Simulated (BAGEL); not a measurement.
# CH3CuO (SMILES C[O][Cu]): HF/6-31G(d) (density fitting with qzvpp-jkfit, spherical functions)

What is the vertical ionisation energy of CH3CuO at HF/6-31G* (density fitting with qzvpp-jkfit, spherical functions)? 

Program for the calculation: BAGEL 1.2.2.

6 further runs of the same task are left out: 6 that didn't finish.

### 1 The molecule

CH3CuO has 6 atoms, charge 0, and is taken as a singlet. As SMILES, `C[O][Cu]`. The coordinates come from a PBE0-D4/def2-TZVP relaxation.

Bond lengths: C1–O2 1.391 Å, O2–Cu3 1.791 Å, C1–H4 1.101 Å, C1–H5 1.101 Å, C1–H6 1.101 Å. Angles: C1–O2–Cu3 121.0°, O2–C1–H4 113.8°, O2–C1–H5 108.2°, O2–C1–H6 113.8°, H4–C1–H5 106.7°, H4–C1–H6 107.3°, H5–C1–H6 106.7°.

### 2 A single-point energy at HF/6-31G(d) (density fitting with qzvpp-jkfit, spherical functions)

hf.json

```json
{ "bagel" : [

{
  "title" : "molecule",
  "basis" : "6-31gs.json",
  "df_basis" : "qzvpp-jkfit",
  "angstrom" : "true",
  "geometry" : [
    { "atom" : "C", "xyz" : [    0.449400,   -0.190500,    0.012000 ] },
    { "atom" : "O", "xyz" : [   -0.425200,    0.803000,   -0.416700 ] },
    { "atom" : "Cu", "xyz" : [   -2.169800,    0.732600,   -0.018300 ] },
    { "atom" : "H", "xyz" : [    0.212700,   -1.190800,   -0.383600 ] },
    { "atom" : "H", "xyz" : [    1.458600,    0.061500,   -0.347500 ] },
    { "atom" : "H", "xyz" : [    0.516500,   -0.279900,    1.107800 ] }
  ]
},
{ "title" : "hf" },
{ "title" : "print", "file" : "orbitals.molden", "orbitals" : "true" }

]}
```

The basis set 6-31G* is read from a file made from the Basis Set Exchange's data (not shown).

The run is started by

```console
$ BAGEL_NUM_THREADS=1 BAGEL hf.json > hf.out
```

Standard output:

```text
* using 1 threads per process

  ===============================================================
  ===============================================================

  *** Geometry ***

  { "atom" : "C", "xyz" : [      0.849243,     -0.359993,      0.022677 ] },
  { "atom" : "O", "xyz" : [     -0.803512,      1.517450,     -0.787449 ] },
  { "atom" : "Cu", "xyz" : [     -4.100328,      1.384413,     -0.034582 ] },
  { "atom" : "H", "xyz" : [      0.401945,     -2.250286,     -0.724899 ] },
  { "atom" : "H", "xyz" : [      2.756355,      0.116218,     -0.656680 ] },
  { "atom" : "H", "xyz" : [      0.976044,     -0.528934,      2.093439 ] },

  Number of auxiliary basis functions:      470

  Since a DF basis is specified, we compute 2- and 3-index integrals:
    o Being stored without compression. Storage requirement is 0.017 GB

  Number of basis functions:       68
  Number of electrons      :       46

    * METHOD: MOLECULE                             0.19

  *** RHF ***

  === Nuclear Repulsion ===
   149.7388789278

      * DIIS with orbital gradients will be used.

  === RHF iteration (6-31gs.json) ===
      0      -1752.56193223          0.03936328           0.04
      1      -1752.19516448          0.05506707           0.04
      2      -1753.03788243          0.00574609           0.04
      3      -1753.04790889          0.00268992           0.04
      4      -1753.05093108          0.00054493           0.04
      5      -1753.05146628          0.00029856           0.04
      6      -1753.05160101          0.00017759           0.04
      7      -1753.05166745          0.00011670           0.04
      8      -1753.05171302          0.00005419           0.04
      9      -1753.05172449          0.00004244           0.04
     10      -1753.05172899          0.00001110           0.04
     11      -1753.05172923          0.00000485           0.04
     12      -1753.05172927          0.00000281           0.04
     13      -1753.05172928          0.00000180           0.04
     14      -1753.05172929          0.00000121           0.04
     15      -1753.05172929          0.00000067           0.04
     16      -1753.05172929          0.00000043           0.04
     17      -1753.05172929          0.00000019           0.04
     18      -1753.05172929          0.00000011           0.04
     19      -1753.05172929          0.00000004           0.04
     20      -1753.05172929          0.00000003           0.04
     21      -1753.05172929          0.00000001           0.04
     22      -1753.05172929          0.00000001           0.04
    * SCF iteration converged.

    * Permanent dipole moment:
           (    2.079536,     0.248507,    -0.575386) a.u.

    * METHOD: HF                                   1.11

    * METHOD: PRINT                                0.01

  ===============================================================
```

Wall time 1.5 s (1 thread of Arm Neoverse V2, shared host); peak memory 0.096 GiB.

### 3 The doublet cation at the same level

job.json

```json
{ "bagel": [

{
  "title": "molecule",
  "basis": "6-31gs.json",
  "df_basis": "qzvpp-jkfit",
  "angstrom": true,
  "geometry": [
    { "atom": "C", "xyz": [    0.449400,   -0.190500,    0.012000 ] },
    { "atom": "O", "xyz": [   -0.425200,    0.803000,   -0.416700 ] },
    { "atom": "Cu", "xyz": [   -2.169800,    0.732600,   -0.018300 ] },
    { "atom": "H", "xyz": [    0.212700,   -1.190800,   -0.383600 ] },
    { "atom": "H", "xyz": [    1.458600,    0.061500,   -0.347500 ] },
    { "atom": "H", "xyz": [    0.516500,   -0.279900,    1.107800 ] }
  ]
},
{
  "title": "uhf",
  "charge": 1,
  "nopen": 1
},
{
  "title": "print",
  "file": "orbitals.molden",
  "orbitals": true
}

]}
```

The basis set 6-31G* is read from a file made from the Basis Set Exchange's data (not shown).

The run is started by

```console
$ BAGEL_NUM_THREADS=1 BAGEL job.json > job.out
```

Standard output:

```text
* using 1 threads per process

  ===============================================================
  ===============================================================

  *** Geometry ***

  { "atom" : "C", "xyz" : [      0.849243,     -0.359993,      0.022677 ] },
  { "atom" : "O", "xyz" : [     -0.803512,      1.517450,     -0.787449 ] },
  { "atom" : "Cu", "xyz" : [     -4.100328,      1.384413,     -0.034582 ] },
  { "atom" : "H", "xyz" : [      0.401945,     -2.250286,     -0.724899 ] },
  { "atom" : "H", "xyz" : [      2.756355,      0.116218,     -0.656680 ] },
  { "atom" : "H", "xyz" : [      0.976044,     -0.528934,      2.093439 ] },

  Number of auxiliary basis functions:      470

  Since a DF basis is specified, we compute 2- and 3-index integrals:
    o Being stored without compression. Storage requirement is 0.017 GB

  Number of basis functions:       68
  Number of electrons      :       46

    * METHOD: MOLECULE                             0.19

  *** Open-shell HF ***

  === Nuclear Repulsion ===
   149.7388789278

      * DIIS with orbital gradients will be used.

  === UHF iteration (6-31gs.json) ===
      0      -1752.30956939          0.07487362           0.08
      1      -1752.00969034          0.10545353           0.08
      2      -1752.06074534          0.10041003           0.08
      3      -1752.78838324          0.00639002           0.08
      4      -1752.80274687          0.00493594           0.08
      5      -1752.80913163          0.00280006           0.08
      6      -1752.81584670          0.00138421           0.08
      7      -1752.81776117          0.00100684           0.08
      8      -1752.81856555          0.00056142           0.08
      9      -1752.81855466          0.00044630           0.08
     10      -1752.81864090          0.00015587           0.08
     11      -1752.81865709          0.00006928           0.08
     12      -1752.81866139          0.00002812           0.08
     13      -1752.81866260          0.00001073           0.08
     14      -1752.81866312          0.00000335           0.08
     15      -1752.81866347          0.00000183           0.08
     16      -1752.81866362          0.00000125           0.08
     17      -1752.81866390          0.00000136           0.08
     18      -1752.81866417          0.00000118           0.08
     19      -1752.81866434          0.00000109           0.08
     20      -1752.81866475          0.00000077           0.08
     21      -1752.81866465          0.00000051           0.08
     22      -1752.81866470          0.00000063           0.08
     23      -1752.81866475          0.00000032           0.08
     24      -1752.81866475          0.00000028           0.08
     25      -1752.81866473          0.00000031           0.08
     26      -1752.81866474          0.00000029           0.08
     27      -1752.81866475          0.00000023           0.08
     28      -1752.81866475          0.00000020           0.08
     29      -1752.81866473          0.00000021           0.08
     30      -1752.81866475          0.00000010           0.09
     31      -1752.81866475          0.00000010           0.09
     32      -1752.81866476          0.00000002           0.09
     33      -1752.81866476          0.00000002           0.08
     34      -1752.81866476          0.00000001           0.08
    * SCF iteration converged.

    * S^2 (UHF) is 0.7639

    * Permanent dipole moment:
           (    0.562534,     0.476675,    -0.405760) a.u.

    * METHOD: UHF                                  2.94

    * METHOD: PRINT                                0.01

  ===============================================================
```

It took 3.3 s on 1 thread of Arm Neoverse V2, shared host; peak memory 0.096 GiB.

### 4 Summary of results

At HF/6-31G* (density fitting with qzvpp-jkfit, spherical functions):

| quantity | value |
| --- | --- |
| singlet CH3CuO: total energy | -1753.05173 Eh |
| singlet CH3CuO: dipole moment | 5.52 D |
| singlet CH3CuO: HOMO energy | -8.80 eV |
| singlet CH3CuO: LUMO energy | 0.36 eV |
| singlet CH3CuO: HOMO–LUMO gap | 9.16 eV |
| doublet cation: total energy | -1752.81866 Eh |
| doublet cation: ⟨S²⟩ | 0.764 |
| vertical ionisation energy (to the doublet cation) | 6.342 eV |

In words: The vertical ionisation energy comes to 6.34 eV (612 kJ/mol). −ε(HOMO) before ionisation, 8.80 eV, is 2.46 eV above this ionisation energy.
